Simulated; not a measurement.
# W2SeS3: what a guessed cell relaxes into, part 3 of 3

The task: take a trial cell of W2SeS3 to zero force and stress.

DFT PBE, scalar-relativistic, plane waves, PAW.

## Step 5: Final relaxation

The end of the coarse run is made exact in the group found at a tolerance of 0.06 Å and reduced to its primitive cell.

Input file input.yaml:

```yaml
crystal:
  lattice:
    - [4.9535332058, 0.0, 0.0]
    - [-2.4767666029, 4.2898855947, 0.0]
    - [0.0, 0.0, 5.4508098529]
  atoms:
    - { symbol: W, position: [0.6666666667, 0.3333333333, 0.5] }
    - { symbol: W, position: [0.6666666667, 0.3333333333, 0.0] }
    - { symbol: Se, position: [0.3333333333, 0.6666666667, 0.5] }
    - { symbol: S, position: [0.1647030849, 0.8352969151, 0.0] }
    - { symbol: S, position: [0.1647030849, 0.3294061699, 0.0] }
    - { symbol: S, position: [0.6705938301, 0.8352969151, 0.0] }
basis:
  ecutwfc: 420
kpoints:
  mp_grid: { grid: [12, 12, 8] }
hamiltonian:
  xc: pbe
scf:
  occupations: { method: gaussian, width: 0.1 }
output:
  forces: true
  stress: true
  eigenvalues: true
  write_density: true
  write_potential: true
  elf: true
  volumetric_format: npy
relax:
  adjacent_minimum: "off"
  f_tol: 0.01
  max_steps: 80
  cell: { stress_tol: 0.05 }
```

On the command line:

```bash
$ dft run input.yaml --threads 1 --pin off --max-ram 2560MiB --backend cpu --events-out ev --progress --plain --runs-dir out
```

The log of the run:

```text
Warning: RAYON_NUM_THREADS=1 ignored (pool sized by the plan → 1); use --threads N
Engine: dft, aarch64-unknown-linux-gnu
Pseudopotentials: kind: paw
Pseudopotential: W, paw, valence charge 14, recommended cutoff 420 eV (normal), W.paw
Pseudopotential: Se, paw, valence charge 16, recommended cutoff 420 eV (normal), Se.paw
Pseudopotential: S, paw, valence charge 6, recommended cutoff 420 eV (normal), S.paw
Functional definition: PBE
  parameter kappa = 0.804
  parameter beta = 0.06672455060314922
  exchange = pbe_x(kappa = kappa, mu = beta*pi^2/3)
  correlation = pbe_c(beta = beta)
Crystal: 6 atoms, lattice volume = 115.830 Å³
Basis set: ecut = 420 eV, 2245 PW (Γ), exchange–correlation on 72×72×80 points (8 copies of the dense FFT grid, shifted against one another)
Bands: 38, of which v1, the nominal top of the filled ones, is band 31 counted from 1 (30 counted from 0)
Symmetry: 12 space group operations
Space group: P-6m2 (ITA 187), of the structure as read, at distance tolerance 4.9e-5 Å
k-points: 95 of 1152 (time reversal used)
Non-local potential: W, projectors of the file, l = 0: 3, l = 1: 2, l = 2: 2, l = 3: 1
Non-local potential: Se, projectors of the file, l = 0: 2, l = 1: 2, l = 2: 3, l = 3: 1
Non-local potential: S, projectors of the file, l = 0: 2, l = 1: 2, l = 2: 2
PAW form: soft (Blöchl's): semilocal exchange-correlation on the pseudo side does not see the compensation charge
PAW one-centre angular grid: W, 590 points (default); XC on 64 Gauss nodes
PAW one-centre angular grid: Se, 590 points (default); XC on 64 Gauss nodes
PAW one-centre angular grid: S, 110 points (default); XC on 64 Gauss nodes
Initial density: superposition of atomic densities (neutral atoms: chi_scale 0, normalization atom), corrected by the library's trained network
Initial wavefunctions: pseudopotential atomic-orbital guess
Functional: x = pbe(κ = 0.804, μ = 0.2195149727645171), c = pbe(β = 0.06672455060314922)
SCF iter   1: F=—  HF=-28937.579133 eV  |F-HF|=—  |Δ(HF+E_count)|=         —  Δρ=9.54e-3  dr2=2.66e-1  ethr=1.77e-3  ⟨swp⟩=5.5  Hψ=14685  notcnv=0
preconditioner: auto → LDOS  [metal: Δε(μ)=0.021 eV  Ē_g=7.064 eV  σ=0.100 eV  W_gap=0.12  n_scr=22 (ndim 8)  ℏωp=20.7 eV  f_vac=0.034  D(μ)=6.78/eV (n_scr^D=70)  β→1.0]
SCF iter   2: F=—  HF=-28937.568633 eV  |F-HF|=—  |Δ(HF+E_count)|=   1.05e-2  Δρ=4.93e-3  dr2=7.58e-2  ethr=4.29e-4  ⟨swp⟩=1.6  Hψ=4467  notcnv=0  defer=15
SCF iter   3: F=—  HF=-28937.563297 eV  |F-HF|=—  |Δ(HF+E_count)|=   5.34e-3  Δρ=7.42e-4  dr2=1.22e-3  ethr=1.22e-4  ⟨swp⟩=1.2  Hψ=3555  notcnv=0  defer=15
SCF iter   4: F=—  HF=-28937.563261 eV  |F-HF|=—  |Δ(HF+E_count)|=   3.54e-5  Δρ=2.11e-4  dr2=7.22e-5  ethr=1.96e-6  ⟨swp⟩=2.0  Hψ=4920  notcnv=0  defer=15
SCF iter   5: F=—  HF=-28937.563308 eV  |F-HF|=—  |Δ(HF+E_count)|=   4.66e-5  Δρ=9.11e-5  dr2=1.64e-5  ethr=1.16e-7  ⟨swp⟩=2.0  Hψ=5129  notcnv=0  defer=13
SCF iter   6: F=—  HF=-28937.563305 eV  |F-HF|=—  |Δ(HF+E_count)|=   2.44e-6  Δρ=3.52e-5  dr2=2.20e-6  ethr=2.65e-8  ⟨swp⟩=2.0  Hψ=4967  notcnv=0  defer=12
SCF iter   7: F=-28937.563305 eV  HF=-28937.563306 eV  |F-HF|=3.04e-8  |Δ(HF+E_count)|=   2.63e-7  Δρ=1.05e-5  dr2=8.62e-8  ethr=1.61e-10  ⟨swp⟩=10.9  Hψ=27375  notcnv=0
the search or the solves at the SCF's close seem to have found levels that the self-consistency loop had missed (the run counts 2). By its estimate they hold under 1e-12 electrons; where the run keeps them, the occupations were computed again with them
SCF 1 converged in 7 iterations: F = -28937.563305 eV  dr2 = 8.62e-8
relax step   1: F+E_penalty+E_count = -28937.56330547 eV  Δ(F+E_penalty+E_count) = +0.000e0 eV  max|allowed force component| = 1.408e-1 eV/Å  Δτ_max = 0.0000 Å  P = -0.098 GPa  Ω = 115.830 Å³  (7 SCF iters, dr2 threshold 1.00e-7 eV, accepted)
Crystal: 6 atoms, lattice volume = 114.067 Å³
Basis set: ecut = 420 eV, 2243 PW (Γ), exchange–correlation on 72×72×80 points (8 copies of the dense FFT grid, shifted against one another)
Initial density: handed on by an earlier stage of this run
Initial wavefunctions: those handed on with the density
iter 1 solved again at ethr=6.33e-5 eV; its pass at ethr=3.10e-3 eV (dr2=3.93e-2 eV) is discarded
SCF iter   1: F=—  HF=-28937.592302 eV  |F-HF|=—  |Δ(HF+E_count)|=         —  Δρ=3.53e-3  dr2=3.93e-2  ethr=6.33e-5  ⟨swp⟩=1.1  Hψ=19703  notcnv=0
preconditioner: auto → LDOS  [metal: Δε(μ)=0.003 eV  Ē_g=7.113 eV  σ=0.100 eV  W_gap=0.01  n_scr=22 (ndim 8)  ℏωp=20.9 eV  f_vac=0.033  D(μ)=6.43/eV (n_scr^D=70)  β→1.0]
SCF iter   2: F=—  HF=-28937.585296 eV  |F-HF|=—  |Δ(HF+E_count)|=   7.01e-3  Δρ=1.73e-3  dr2=2.88e-3  ethr=6.33e-5  ⟨swp⟩=2.0  Hψ=4555  notcnv=0
SCF iter   3: F=—  HF=-28937.585031 eV  |F-HF|=—  |Δ(HF+E_count)|=   2.66e-4  Δρ=4.64e-4  dr2=5.40e-4  ethr=4.64e-6  ⟨swp⟩=2.0  Hψ=6470  notcnv=0
SCF iter   4: F=—  HF=-28937.584991 eV  |F-HF|=—  |Δ(HF+E_count)|=   3.97e-5  Δρ=1.35e-4  dr2=3.95e-5  ethr=8.72e-7  ⟨swp⟩=1.7  Hψ=3727  notcnv=0
SCF iter   5: F=—  HF=-28937.584987 eV  |F-HF|=—  |Δ(HF+E_count)|=   3.94e-6  Δρ=5.05e-5  dr2=4.87e-6  ethr=6.38e-8  ⟨swp⟩=2.0  Hψ=6190  notcnv=0
SCF iter   6: F=—  HF=-28937.584988 eV  |F-HF|=—  |Δ(HF+E_count)|=   5.12e-7  Δρ=1.99e-5  dr2=8.94e-7  ethr=9.68e-10  ⟨swp⟩=12.1  Hψ=34113  notcnv=0
SCF iter   7: F=-28937.584988 eV  HF=-28937.584988 eV  |F-HF|=3.51e-9  |Δ(HF+E_count)|=   3.66e-8  Δρ=7.33e-6  dr2=6.60e-8  ethr=9.68e-10  ⟨swp⟩=9.9  Hψ=25169  notcnv=0
SCF 2 converged in 7 iterations: F = -28937.584988 eV  dr2 = 6.60e-8
relax step   2: F+E_penalty+E_count = -28937.58498764 eV  Δ(F+E_penalty+E_count) = -2.168e-2 eV  max|allowed force component| = 7.503e-2 eV/Å  Δτ_max = 0.0043 Å  P = +1.087 GPa  Ω = 114.067 Å³  energy of the carried Pulay correction = +2.413e-4 eV  (7 SCF iters, dr2 threshold 6.00e-7 eV, accepted)
Crystal: 6 atoms, lattice volume = 115.524 Å³
Basis set: ecut = 420 eV, 2255 PW (Γ), exchange–correlation on 72×72×80 points (8 copies of the dense FFT grid, shifted against one another)
iter 1 solved again at ethr=9.86e-6 eV; its pass at ethr=3.10e-3 eV (dr2=6.11e-3 eV) is discarded
SCF iter   1: F=—  HF=-28937.590837 eV  |F-HF|=—  |Δ(HF+E_count)|=         —  Δρ=1.85e-3  dr2=5.58e-3  ethr=9.86e-6  ⟨swp⟩=2.0  Hψ=20637  notcnv=0
preconditioner: auto → LDOS  [metal: Δε(μ)=0.004 eV  Ē_g=7.050 eV  σ=0.100 eV  W_gap=0.02  n_scr=22 (ndim 8)  ℏωp=20.7 eV  f_vac=0.038  D(μ)=6.09/eV (n_scr^D=58)  β→1.0]
SCF iter   2: F=—  HF=-28937.589642 eV  |F-HF|=—  |Δ(HF+E_count)|=   1.20e-3  Δρ=7.54e-4  dr2=8.34e-4  ethr=8.99e-6  ⟨swp⟩=2.1  Hψ=5389  notcnv=0
SCF iter   3: F=—  HF=-28937.589532 eV  |F-HF|=—  |Δ(HF+E_count)|=   1.10e-4  Δρ=2.12e-4  dr2=6.31e-5  ethr=1.35e-6  ⟨swp⟩=2.0  Hψ=6118  notcnv=0
SCF iter   4: F=—  HF=-28937.589528 eV  |F-HF|=—  |Δ(HF+E_count)|=   3.30e-6  Δρ=6.52e-5  dr2=8.79e-6  ethr=1.02e-7  ⟨swp⟩=2.0  Hψ=5044  notcnv=0
SCF iter   5: F=—  HF=-28937.589528 eV  |F-HF|=—  |Δ(HF+E_count)|=   2.71e-7  Δρ=2.12e-5  dr2=1.05e-6  ethr=1.42e-8  ⟨swp⟩=2.0  Hψ=4952  notcnv=0
SCF iter   6: F=-28937.589528 eV  HF=-28937.589528 eV  |F-HF|=1.07e-8  |Δ(HF+E_count)|=   4.95e-8  Δρ=7.56e-6  dr2=1.07e-7  ethr=9.68e-10  ⟨swp⟩=10.7  Hψ=27803  notcnv=0
SCF 3 converged in 6 iterations: F = -28937.589528 eV  dr2 = 1.07e-7
relax step   3: F+E_penalty+E_count = -28937.58952793 eV  Δ(F+E_penalty+E_count) = -4.540e-3 eV  max|allowed force component| = 3.700e-2 eV/Å  Δτ_max = 0.0065 Å  P = -0.422 GPa  Ω = 115.524 Å³  energy of the carried Pulay correction = +4.166e-5 eV  (6 SCF iters, dr2 threshold 6.00e-7 eV, accepted)
[... 9 lines left out ...]
relax step   4: F+E_penalty+E_count = -28937.59172479 eV  Δ(F+E_penalty+E_count) = -2.197e-3 eV  max|allowed force component| = 2.665e-3 eV/Å  Δτ_max = 0.0022 Å  P = -0.064 GPa  Ω = 115.195 Å³  energy of the carried Pulay correction = +8.649e-5 eV  (5 SCF iters, dr2 threshold 6.00e-7 eV, accepted)
[... 10 lines left out ...]
relax step   5: F+E_penalty+E_count = -28937.59175650 eV  Δ(F+E_penalty+E_count) = -3.171e-5 eV  max|allowed force component| = 6.575e-4 eV/Å  Δτ_max = 0.0001 Å  P = +0.024 GPa  Ω = 115.091 Å³  energy of the carried Pulay correction = +1.008e-4 eV  (5 SCF iters, dr2 threshold 2.14e-8 eV, accepted)
Basis set: ecut = 420 eV, 2255 PW (Γ), exchange–correlation on 72×72×72 points (8 copies of the dense FFT grid, shifted against one another)
Initial wavefunctions: pseudopotential atomic-orbital guess (no wavefunctions were taken with the density)
iter 1 solved again at ethr=1.85e-6 eV; its pass at ethr=3.10e-3 eV (dr2=1.14e-3 eV) is discarded
SCF iter   1: F=—  HF=-28937.591182 eV  |F-HF|=—  |Δ(HF+E_count)|=         —  Δρ=1.63e-4  dr2=8.27e-7  ethr=1.85e-6  ⟨swp⟩=2.8  Hψ=22475  notcnv=0
eigensolver tolerance schedule: the retry pair's looser diagonalisation over-reported the residual by 1384.10 of it (diagonalisation noise at 4.71 of the residual, at the tolerance the schedule requests for it); recorded, not acted on — ethr = c·dr2/N_el stays at c = 1.0e-1
preconditioner: auto → LDOS  [metal: Δε(μ)=0.005 eV  Ē_g=7.072 eV  σ=0.100 eV  W_gap=0.03  n_scr=22 (ndim 8)  ℏωp=20.8 eV  f_vac=0.035  D(μ)=6.27/eV (n_scr^D=70)  β→1.0]
SCF iter   2: F=—  HF=-28937.591720 eV  |F-HF|=—  |Δ(HF+E_count)|=   5.38e-4  Δρ=5.81e-6  dr2=6.05e-8  ethr=1.33e-9  ⟨swp⟩=3.1  Hψ=6522  notcnv=0
SCF iter   3: F=—  HF=-28937.591720 eV  |F-HF|=—  |Δ(HF+E_count)|=   1.07e-8  Δρ=2.92e-6  dr2=1.76e-8  ethr=9.76e-11  ⟨swp⟩=2.3  Hψ=5729  notcnv=0
SCF iter   4: F=—  HF=-28937.591720 eV  |F-HF|=—  |Δ(HF+E_count)|=   1.07e-9  Δρ=1.11e-6  dr2=3.48e-9  ethr=2.84e-11  ⟨swp⟩=2.0  Hψ=5040  notcnv=0
SCF iter   5: F=—  HF=-28937.591720 eV  |F-HF|=—  |Δ(HF+E_count)|=   1.46e-9  Δρ=4.86e-7  dr2=3.76e-10  ethr=5.61e-12  ⟨swp⟩=2.0  Hψ=5011  notcnv=0
SCF iter   6: F=—  HF=-28937.591720 eV  |F-HF|=—  |Δ(HF+E_count)|=  1.35e-10  Δρ=1.63e-7  dr2=7.68e-11  ethr=1.00e-12  ⟨swp⟩=6.9  Hψ=18100  notcnv=0
SCF iter   7: F=-28937.591720 eV  HF=-28937.591720 eV  |F-HF|=1.09e-11  |Δ(HF+E_count)|=  1.82e-11  Δρ=9.61e-8  dr2=2.12e-11  ethr=1.00e-12  ⟨swp⟩=6.2  Hψ=16025  notcnv=0
SCF 6 converged in 7 iterations: F = -28937.591720 eV  dr2 = 2.12e-11
relax step   6: F+E_penalty+E_count = -28937.59172008 eV  Δ(F+E_penalty+E_count) = +3.642e-5 eV  max|allowed force component| = 6.750e-4 eV/Å  Δτ_max = 0.0000 Å  P = +0.024 GPa  Ω = 115.091 Å³  stress off target by 2.86e-2 GPa  SCF on the basis re-selected at this cell (its energy is not comparable with the rows above)  (7 SCF iters)
basis re-selected at this cell: Δ(F+E_penalty+E_count) = +3.642e-5 eV, ΔP = -0.000 GPa vs the last step (what re-selecting the basis moved, of the pressure what is left beyond the Pulay correction that the steps carried, after the strain that the cell walked since its last selection, with what the two solves' SCF thresholds leave and, on support functions, any second-order correction that the steps lacked; it is no measure of the basis error at this ecutwfc). The dense FFT grid was sized anew with the basis: this SCF ran on 36×36×36 points, the steps before it on 36×36×40, so part of this shift can come from that change (see relax.cell in the input reference). This SCF's stress stands 2.86e-2 GPa from its target on what of the cell is left free (relax.cell.stress_tol is 5.00e-2 GPa) and its largest allowed force component is 6.75e-4 eV/Å (relax.f_tol is 1.00e-2 eV/Å): within both
SCF converged after 7 iterations
Free energy (F): -28937.591720 eV
Harris-Foulkes:  -28937.591720 eV  (|F-HF|=1.09e-11)
Internal energy: -28937.560374 eV  (E = F + TS)
E sigma→0 (E₀):  -28937.576047 eV
Entropy (-TS):   -0.031346 eV (-5.224 meV/atom)
Fermi energy:    11.846798 eV
--- Per-component energies (eV) ---
  E_band       = -722.558381
  E_kinetic    = 1335.109013
  E_local      = -4915.967096  (includes V_loc(G=0)·N_el)
  E_nonlocal   = -500.550858
  E_hartree    = 2119.896110
  E_xc         = -924.293106
  E_vxc        = -831.767909  (∫ρ·V_xc dr)
  E_paw        = -20839.027789  (= ΣΔE_a)
  E_vpaw       = -49.173111  (= ΣTr[D̂ρ^β])
  E_aug_tail   = -0.000706  (compensation charges beyond the density's cutoff)
  E_ewald      = -5212.725942
  E_smearing   = -0.031346  (= −TS)
  E_closure    = -0.000000  (closes the sum)
  Σ components = -28937.591720   (vs F -28937.591720, Δ=0.00e0)
--- Forces (eV/Å), atoms counted from 1 ---
  atom   1  W     -0.00000000     0.00000000     0.00000000
  atom   2  W     -0.00000000     0.00000000     0.00000000
  atom   3  Se    -0.00000000     0.00000000     0.00000000
  atom   4  S     -0.00058454     0.00033749     0.00000000
  atom   5  S      0.00000000    -0.00067497     0.00000000
  atom   6  S      0.00058454     0.00033749     0.00000000
  max |Σ_I F_I| component: 3.71e-17 eV/Å
--- Stress (GPa, compression-positive) ---
        0.021753       0.000000       0.000000
        0.000000       0.021753       0.000000
        0.000000       0.000000       0.028624
  P = ⅓ Tr σ = 0.0240 GPa (0.240 kbar)
--- Band table (eV; the first three rows and the last of 95) ---
  k-point 0: bands = ["-62.8117", "-62.4714", "-36.4156", "-36.4156", "-36.4128", "-36.4121", "-36.4121", "-27.2922", "-27.2922", "-27.1621", "-26.7831", "-26.7831", "-26.0411", "-5.3691", "-1.1674", "-0.6872", "-0.6872", "3.1648", "5.1945", "5.2089", "5.2089", "7.4677", "8.3466", "8.3466", "8.9201", "8.9201", "9.9148", "9.9148", "11.3125", "11.4492", "11.8513", "11.8513", "12.2525", "12.5292", "13.7316", "13.7316", "14.1916", "14.1916"]
  k-point 1: bands = ["-62.8110", "-62.4721", "-36.4156", "-36.4156", "-36.4128", "-36.4121", "-36.4121", "-27.2912", "-27.2912", "-27.1238", "-26.7842", "-26.7842", "-26.0848", "-5.3539", "-1.2218", "-0.6833", "-0.6833", "3.1066", "5.2079", "5.2079", "5.4099", "7.6732", "8.1274", "8.1274", "9.0702", "9.0702", "10.1421", "10.1421", "11.1460", "11.3956", "11.8574", "11.8574", "12.4286", "12.5300", "13.5204", "13.5204", "14.0640", "14.0640"]
  k-point 2: bands = ["-62.8093", "-62.4739", "-36.4156", "-36.4156", "-36.4128", "-36.4121", "-36.4121", "-27.2887", "-27.2887", "-27.0147", "-26.7870", "-26.7870", "-26.2067", "-5.3164", "-1.3509", "-0.6740", "-0.6740", "3.0029", "5.2062", "5.2062", "5.9131", "7.7758", "7.7758", "8.2605", "9.3910", "9.3910", "10.6043", "10.6043", "10.7968", "11.4674", "11.8724", "11.8724", "12.5318", "12.5355", "12.8828", "12.8828", "13.9623", "13.9623"]
  k-point 94: bands = ["-62.8069", "-62.4764", "-36.4155", "-36.4155", "-36.4129", "-36.4121", "-36.4121", "-27.2887", "-27.2887", "-26.7922", "-26.7917", "-26.7329", "-26.5064", "-3.5367", "-3.2156", "-1.3432", "-1.1849", "5.1254", "5.3506", "5.7019", "6.0741", "6.6034", "7.7488", "9.0248", "9.1441", "9.6470", "10.1403", "10.4912", "10.6419", "11.3285", "11.4885", "11.5642", "11.6546", "11.9670", "12.3684", "12.4144", "12.5725", "14.7372"]
--- Relaxed structure (5 steps of the walk, 5 accepted, 1 SCFs on fresh bases) ---
  F+E_penalty+E_count = -28937.59172008 eV   max|allowed force component| = 6.750e-4 eV/Å   (the final SCF, on the basis selected at the relaxed cell)
  cell:  # Å, volume = 115.0906 Å³
    - [4.997014441329486, 5.218956649321556e-34, 0.0]
    - [-2.498507220664743, 4.327541449269039, 0.0]
    - [0.0, 0.0, 5.322161315687058]
  atoms:
    - { symbol: W, position: [0.6666666666666666, 0.33333333333333326, 0.49999999999999994] }
    - { symbol: W, position: [0.6666666666666666, 0.33333333333333326, 0.0] }
    - { symbol: Se, position: [0.33333333333333337, 0.6666666666666666, 0.49999999999999994] }
    - { symbol: S, position: [0.1637202090564857, 0.8362797909435142, 0.0] }
    - { symbol: S, position: [0.1637202090564857, 0.3274404181129713, 0.0] }
    - { symbol: S, position: [0.6725595818870286, 0.8362797909435142, 0.0] }
```

It took 5.2 min on 1 thread of Arm Neoverse V1, shared host; peak memory 0.62 GiB.

The steps of the relaxation:

| step | E - E(step 1) (eV/cell) | largest force component (eV/Å) | pressure (GPa) | volume (Å³) |
| --- | --- | --- | --- | --- |
| 1 | 0.0000 | 0.1408 | -0.10 | 115.83 |
| 2 | -0.0217 | 0.0750 | 1.09 | 114.07 |
| 3 | -0.0262 | 0.0370 | -0.42 | 115.52 |
| 4 | -0.0284 | 0.0027 | -0.06 | 115.20 |
| 5 | -0.0285 | 0.0007 | 0.02 | 115.09 |
| 6 | -0.0284 | 0.0007 | 0.02 | 115.09 |

Step 1 is the start. Step 6 repeats the geometry before it on a plane-wave basis chosen anew for that cell, so its energy need not be comparable with the rows above.

|  | before | after | change |
| --- | --- | --- | --- |
| a (Å) | 4.954 | 4.997 | +0.9 % |
| b (Å) | 4.954 | 4.997 | +0.9 % |
| c (Å) | 5.451 | 5.322 | -2.4 % |
| volume (Å³/atom) | 19.31 | 19.18 | -0.6 % |
| shortest distance (Å) | 2.448 | 2.454 | +0.3 % |
| space group (0.01 Å) | P-6m2 | P-6m2 | same |

The run keeps the 12 symmetry operations of the start, so it could not have lowered the symmetry.

Density in a lattice plane of the grid's cell (edges 5.00 and 5.00 Å, at 0.000 of the third edge), which holds W and S.

Ten even steps from ' ' (0.14 e/Å³) to '@' (5.25 e/Å³):
```
    ................        ................    
  ......    ........      ........  ........    
......      ......      ......      ......      
......    ......        ......    ........      
..............          ................      ..
............            ..............        ..
........                ..........            ..
                                                
                                  ........      
        ..........            ..::====--::..    
    ................        ::==##%%%%**==..    
  ..................      ::++@@@@@@@@%%==..    
......      ........    ::++%%@@##%%@@##--..    
......    ........    ..--##@@%%%%@@%%==..    ..
................      ..==##@@@@@@##==..      ..
..............        ..--++####++--..        ..
..........            ..::::--::....            
                          ..                    
            ......                ......        
        ............          ............      
```
Columns run along the first of these edges and rows up along the second, over one cell in 24 and 20 even steps from the bottom left corner. Atoms in the plane (fractional): W at (0.67, 0.33), S at (0.16, 0.84), S at (0.16, 0.33), S at (0.67, 0.84).

ELF in the same plane.

Values, 12 rows by 12 columns:
```
0.49 0.71 0.34 0.47 0.79 0.49 0.49 0.79 0.47 0.35 0.71 0.49
0.72 0.34 0.02 0.42 0.71 0.40 0.70 0.42 0.01 0.34 0.71 0.41
0.79 0.47 0.42 0.73 0.47 0.47 0.74 0.45 0.45 0.76 0.49 0.49
0.83 0.79 0.71 0.47 0.30 0.46 0.72 0.80 0.82 0.57 0.25 0.58
0.59 0.49 0.40 0.47 0.46 0.38 0.48 0.57 0.39 0.19 0.17 0.36
0.27 0.49 0.70 0.74 0.72 0.48 0.25 0.21 0.45 0.59 0.44 0.17
0.59 0.79 0.42 0.45 0.80 0.57 0.21 0.58 0.56 0.61 0.60 0.18
0.84 0.47 0.01 0.45 0.82 0.39 0.45 0.56 0.04 0.58 0.44 0.38
0.79 0.35 0.34 0.76 0.57 0.19 0.59 0.61 0.58 0.58 0.18 0.58
0.73 0.71 0.71 0.49 0.25 0.17 0.44 0.60 0.44 0.18 0.24 0.48
0.49 0.49 0.41 0.49 0.58 0.36 0.17 0.18 0.38 0.58 0.48 0.40
0.31 0.49 0.72 0.79 0.83 0.59 0.27 0.59 0.84 0.79 0.73 0.49
```
Columns run along the first of these edges and rows up along the second, over one cell in 12 and 12 even steps from the bottom left corner. Atoms in the plane (fractional): W at (0.67, 0.33), S at (0.16, 0.84), S at (0.16, 0.33), S at (0.67, 0.84).

Both are smooth fields of the valence electrons: close to the nuclei they are not physical.

Maxima of ELF outside the ion cores: 0.91 in the shell around S, 0.8 Å from S; 0.84 on the S–W line, 0.8 Å from S; 0.81 on the Se–W line, 0.9 Å from Se.

## Step 6: What came out

What follows sums up all 3 parts. Changes of volume or cell count from the first structure of part 1.

| quantity | value |
| --- | --- |
| symmetry at the end (tolerance 0.05 Å) | space group P-6m2 (No. 187) |
| conventional cell | a = 4.997 Å, b = 4.997 Å, c = 5.322 Å, α = 90.00°, β = 90.00°, γ = 120.00° |
| volume | 19.18 Å³/atom |
| energy over the elements | +1.22 eV/atom |
| gap on the mesh | none (metal) |

In words: The space group P-6m2 (No. 187) is kept, and the volume per atom shrinks by 20.0 % from the first guess. With a positive formation energy it can't be a ground state. No finished test with a distortion of lower symmetry is shown, so the end may be a saddle point. Spin-orbit coupling is left out for W. Other magnetic orders were not searched.
